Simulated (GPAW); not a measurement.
Crystal: HPbNO4.

```
H Pb N O
1.0
     3.85707    0.00178   -0.03658
     0.17353    4.33436   -0.01647
     0.75803    0.83873    5.87662
H Pb N O
1 1 1 4
Direct
  0.61511 0.89559 0.19844
  0.64597 0.44651 0.91685
  0.71474 0.23810 0.50058
  0.16958 0.47007 0.77768
  0.62919 0.97045 0.49845
  0.56424 0.92583 0.03849
  0.78022 0.42250 0.31951
```

The cell was built by a generator and needn't be a form met in nature.

| Property | Result |
| --- | --- |
| Program | GPAW 26.7.0 |
| Task | relaxation of cell and atoms |
| Functional | PBE |
| Dispersion | D4 |
| Potentials or basis | GPAW PAW data sets (gpaw-data 1.2.1) |
| Cutoff | 800 eV |
| Basis | pw |
| k mesh | 4 × 3 × 3 |
| Occupations | fermi-dirac, width 0.05 eV |
| Spin | no spin polarisation |

At the start: pressure -2.0 GPa; volume 14.06 Å³/atom.

**Question.** How do energy, volume and symmetry change on relaxing?

**Answer.** Over 52 steps the energy falls by 8.1 meV/atom and the volume is 12.61 Å³/atom (-10.3 %); space group P1 (No. 1, to 0.05 Å).

The path:
```
step  energy change (eV)  largest force (eV/Å)  pressure (GPa)  volume (Å³)
   1              0.0000                0.1093           -2.00        98.41
   3             -0.0102                0.2132           -1.48        97.20
   5             -0.0164                0.2344           -0.52        95.65
   7             -0.0203                0.1819           -0.06        94.75
   9             -0.0235                0.1288            0.01        94.06
  11             -0.0256                0.1590           -0.01        93.58
  13             -0.0288                0.2013            0.04        92.72
  15             -0.0306                0.0800            0.10        92.31
  17             -0.0322                0.1418            0.09        92.23
  19             -0.0367                0.2436            0.02        91.53
  21             -0.0396                0.1221            0.00        90.81
  23             -0.0419                0.1601           -0.02        90.66
  25             -0.0445                0.1261           -0.07        90.23
  27             -0.0458                0.1025           -0.02        89.81
  29             -0.0473                0.1048            0.02        89.46
  31             -0.0489                0.1287           -0.02        89.31
  33             -0.0506                0.1470           -0.06        89.13
  35             -0.0518                0.0572           -0.03        88.91
  37             -0.0525                0.0840            0.00        88.80
  39             -0.0536                0.0813            0.03        88.62
  41             -0.0542                0.0468            0.02        88.56
  43             -0.0547                0.0848            0.00        88.51
  45             -0.0560                0.1029           -0.03        88.37
  47             -0.0566                0.0276           -0.02        88.35
  49             -0.0567                0.0351           -0.01        88.35
  51             -0.0569                0.0314           -0.01        88.27
  52             -0.0570                0.0165           -0.01        88.24
```

Final structure:
```yaml
crystal:
  lattice:
    - [3.74167, 0.15551, 0.07762]
    - [0.34035, 4.17710, 0.04933]
    - [0.93741, 0.91902, 5.69335]
  atoms:
    - { symbol: H, position: [0.57615, 0.89462, 0.21716] }
    - { symbol: Pb, position: [0.63464, 0.45422, 0.91587] }
    - { symbol: N, position: [0.75857, 0.21262, 0.49643] }
    - { symbol: O, position: [0.16946, 0.51940, 0.76204] }
    - { symbol: O, position: [0.63574, 0.95278, 0.50083] }
    - { symbol: O, position: [0.50952, 0.93492, 0.05664] }
    - { symbol: O, position: [0.83664, 0.39985, 0.30270] }
```

Caveat: the k mesh is coarse (spacing up to 0.49 Å⁻¹), so the values aren't converged; the real-space grid changes only in steps as the cell moves.

Cost: the PBE+D4 cell relaxation behind this (7 atoms in its input) took 64 min of wall time on one thread of Intel Xeon Platinum 8259CL (Skylake/Cascade Lake). The host was shared with other jobs.
